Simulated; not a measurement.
Born–Oppenheimer molecular dynamics of a periodic cell of 27 atoms, Li₃V₄Cu₄O₁₆ (host LiVCuO4, host structure Imma, one Li atom removed), cell charge -1. It starts from an unrelaxed structure (largest force component 2.00 eV/Å).

Computed with an electronic-structure code, DFT PBE, scalar-relativistic, plane waves, PAW. Settings: accuracy low, cutoff 420 eV, k mesh 2x2x1, fermi-dirac smearing 0.05 eV, spin collinear.

| Quantity | Value |
| --- | --- |
| ensemble | NVT, Nosé–Hoover chain |
| time step | 1 fs |
| steps asked | 140 |
| set temperature | 1200 K |
| thermostat | time constant 50 fs, chain length 3 |
| seed | 726849 |

First frame:

```xyz
27
Lattice="5.6520 0.0000 0.0000 0.0000 5.8100 0.0000 0.0000 0.0000 8.7500" Properties=species:S:1:pos:R:3
Li 1.413 1.452 6.562
V 0.000 1.452 3.386
V 2.826 1.452 0.989
Cu 0.000 0.000 0.000
Cu 0.000 2.905 0.000
O 0.000 0.058 2.406
O 0.000 2.847 2.406
O 2.826 2.847 1.969
O 2.826 0.058 1.969
O 1.300 1.452 0.000
O 1.526 4.357 4.375
O 1.300 4.357 0.000
O 1.526 1.452 4.375
Li 4.239 4.357 2.188
Li 4.239 1.452 6.562
V 2.826 4.357 7.761
V 0.000 4.357 5.364
Cu 2.826 2.905 4.375
Cu 2.826 0.000 4.375
O 2.826 2.963 6.781
O 2.826 5.752 6.781
O 0.000 5.752 6.344
O 0.000 2.963 6.344
O 4.126 4.357 4.375
O 4.352 1.452 0.000
O 4.126 1.452 4.375
O 4.352 4.357 0.000
```

What does the run give?

All steps were run.

```
steps done                                               : 140
time covered                                             : 140 fs
mean temperature over the second half                    : 953 K
spread of the potential energy over the second half      : 15.2 meV per atom
mean potential energy of the second half above the start : 104.3 meV per atom
```

The conserved energy stayed within 0.28 meV per atom of its start (net change 0.059 meV per atom), so the integration is sound. The mean temperature of the second half is 21 % below the set value. A run of 0.14 ps of so small a system gives no equilibrium averages. No Hubbard correction was used and the magnetic state wasn't searched. Limits of this set-up: coarse k mesh, low accuracy level, charged cell in a uniform background, uncorrected.

What happens to the structure?

Mean squared displacements from the first frame to the last, about the centre of mass: Li 0.13 Å², V 0.07 Å², Cu 0.07 Å², O 0.09 Å². This is one draw of velocities; another would differ in detail.

How do temperature and energy run in time?


```tsv
time (fs)	T (K)	potential energy less start (eV)	conserved less start (meV/atom)
0.0	1200	0.000	0.00
7.0	955	0.827	0.08
14.0	665	1.829	0.15
21.0	602	2.091	0.03
28.0	460	2.654	0.18
35.0	626	2.225	0.08
42.0	709	2.142	0.11
49.0	736	2.259	0.13
56.0	806	2.209	0.10
63.0	754	2.548	0.14
70.0	746	2.702	0.14
77.0	822	2.582	0.14
84.0	799	2.796	0.15
91.0	822	2.866	0.24
98.0	1145	1.961	0.02
105.0	1025	2.570	0.24
112.0	1025	2.745	0.14
119.0	986	3.059	0.20
126.0	925	3.439	0.19
133.0	963	3.492	0.28
140.0	1251	2.742	0.06
```

Time of the run: 41 min on 2 threads of Arm Neoverse V1, on a shared host, peak memory 1 GiB.
